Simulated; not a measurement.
This script makes vertical energies of changing the electron count of CH5NOZn, SMILES N[CH](O)[ZnH] with the DFT code, driven from Python.

Input file `ch5nozn.xyz`:
```text
9

N     0.53350    0.78990   -0.69090
C     0.21460   -0.52810   -0.26330
O     1.28570   -1.01340    0.42850
Zn   -1.37860    1.10520    0.44830
H    -0.34750    1.14480   -1.26370
H     0.52170    1.45010    0.15140
H     0.05610   -1.17330   -1.13950
H     0.96820   -1.42730    1.23920
H    -1.76520   -0.39430    1.07300
```

`ip_ch5nozn.py`:
```python
"""Removing and adding an electron on CH5NOZn at fixed geometry."""

import dft


def single_point(molecule, charge=0, unpaired=0):
    calc = molecule.calculation().basis(gaussian="def2-SVPD").functional("r2SCAN")
    if charge:
        calc = calc.charge(charge)
    if unpaired:
        calc = calc.spin("collinear", total=unpaired)
    report = calc.run(threads=1, backend="cpu").report
    if report["published_state_doubts"]:
        print("  doubts:", report["published_state_doubts"])
    return report["free_energy_ev"]


def main() -> None:
    mol = dft.Crystal.molecule_from_extxyz("ch5nozn.xyz")

    # total-energy differences at one geometry
    parent = single_point(mol, 0, 0)
    cation = single_point(mol, 1, 1)
    print(f"E(N)   = {parent:.5f} eV")
    print(f"E(N-1) = {cation:.5f} eV  (1 unpaired)")
    print(f"vertical ionisation energy {cation - parent:.3f} eV")
    anion = single_point(mol, -1, 1)
    print(f"E(N+1) = {anion:.5f} eV  (1 unpaired)")
    print(f"vertical electron affinity {parent - anion:.3f} eV" + ("" if anion < parent else " (unbound in this basis)"))
    print(f"fundamental gap IP - EA = {cation + anion - 2 * parent:.3f} eV")


if __name__ == "__main__":
    main()
```

What does it cost to change the electron count at this fixed geometry?

At this unrelaxed geometry removing an electron costs 6.98 eV and adding one releases 0.56 eV.

The output:

`python ip_ch5nozn.py` gives:
```text
E(N)   = -53058.49092 eV
E(N-1) = -53051.50785 eV  (1 unpaired)
vertical ionisation energy 6.983 eV
E(N+1) = -53059.04722 eV  (1 unpaired)
vertical electron affinity 0.556 eV
fundamental gap IP - EA = 6.427 eV
```

Notes:
- These settings explore the input space; basis and method may be short of convergence.
- The geometry is a force-field or estimated start, not a minimum of this method, and the basis set is short of its limit. All parts are taken at fixed geometry, without zero-point energy. At an unrelaxed start these energies can be a whole eV from those at the minimum, and a small affinity can change sign.
- The expectation value of S² is noticeably off S(S+1) in at least one run, so that state is spin-contaminated.
- It ran for 64 s on 1 thread of Arm Neoverse V2, on a shared host, peak memory 0.35 GiB.
